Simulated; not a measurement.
# CsNb2Cu2: what a guessed cell relaxes into, part 3 of 3

Where does this trial cell of CsNb2Cu2 go when cell and atoms are let free?

DFT PBE, scalar-relativistic, plane waves, PAW. Earlier steps stand in the parts before.

## Step 6: Variant: xc lda, ecutwfc left out

input.yaml

```yaml
crystal:
  lattice:
    - [4.2460491416, 0.0, 0.0]
    - [-2.1230245708, 3.6771864223, 0.0]
    - [0.0, 0.0, 35.1685184]
  atoms:
    - { symbol: Cs, position: [0.0, 0.0, 0.2922378114] }
    - { symbol: Nb, position: [0.3333333333, 0.6666666667, 0.1973514687] }
    - { symbol: Nb, position: [0.6666666667, 0.3333333333, 0.1973514687] }
    - { symbol: Cu, position: [0.3333333333, 0.6666666667, 0.3701223825] }
    - { symbol: Cu, position: [0.6666666667, 0.3333333333, 0.3701223825] }
  periodic: [true, true, false]
kpoints:
  mp_grid: { grid: [12, 12, 1] }
hamiltonian:
  xc: lda
scf:
  occupations: { method: gaussian, width: 0.1 }
output:
  forces: true
  eigenvalues: true
  stress: true
```

Launch:

```
dft run input.yaml --threads 1 --pin off --max-ram 2560MiB --backend cpu --events-out ev --progress --plain --runs-dir out
```

The program printed, cut to the lines that bear on the results:

```text
Warning: RAYON_NUM_THREADS=1 ignored (pool sized by the plan → 1); use --threads N
[...]
Pseudopotentials: kind: paw
Pseudopotential: Cs, paw, valence charge 9, recommended cutoff 420 eV (normal), Cs.paw
Pseudopotential: Nb, paw, valence charge 13, recommended cutoff 420 eV (normal), Nb.paw
Pseudopotential: Cu, paw, valence charge 19, recommended cutoff 420 eV (normal), Cu.paw
Functional definition: SPW92
[...]
Crystal: 5 atoms, lattice volume = 549.104 Å³
[...]
  atom   3  Nb     0.00000000     0.00000000     0.11402794
  atom   4  Cu     0.00000000     0.00000000    -0.15985027
  atom   5  Cu     0.00000000    -0.00000000    -0.15985027
[...]
--- 2D stress c σ (N/m, compression-positive) ---
       -4.540195      -0.000000       0.000000
        0.000000      -4.540195       0.000000
        0.000000       0.000000       0.000000
  P = ½ c Tr σ = -4.5402 N/m
--- Band table (eV; the first three rows and the last of 19) ---
[...]
  ° read free of the cell's end (the report's vacuum.weakly_bound_levels)
```

Wall time 41 s (1 thread of AMD EPYC 7R43 (Zen 3), shared host); peak memory 0.79 GiB.

| run | ending | energy change | gap (eV) | force (eV/Å) | cycles | time |
| --- | --- | --- | --- | --- | --- | --- |
| step 5 | converged | - | 0.00 | 0.00 | - | 3.6 min |
| variant | converged | not comparable | 0.00 | 0.16 | 11 | 41 s |

A change of functional puts the total energy on another scale; the largest force goes from 0.00 to 0.16 eV/Å.

## Step 7: Summary of results

The summary covers parts 1 to 3. Changes of volume or cell count from the first structure of part 1.

| quantity | value |
| --- | --- |
| symmetry at the end (tolerance 0.05 Å) | layer group p6mm (No. 77) |
| relaxed cell | a = 4.246 Å, b = 4.246 Å, γ = 120.0° |
| area | 3.12 Å²/atom |
| thickness between outermost nuclei | 6.08 Å |
| energy over the elements | +1.63 eV/atom |
| gap on the mesh | none (metal) |

What this shows: The layer group p6mm (No. 77) is kept, and the area per atom shrinks by 41.9 % from the first guess. The formation energy is positive, so the separate elements lie lower. No finished test with a distortion of lower symmetry is shown, so the end may be a saddle point. Other magnetic orders were not searched. The last relaxation has no spin, and with this many d or unpaired electrons a magnetic state may lie lower.
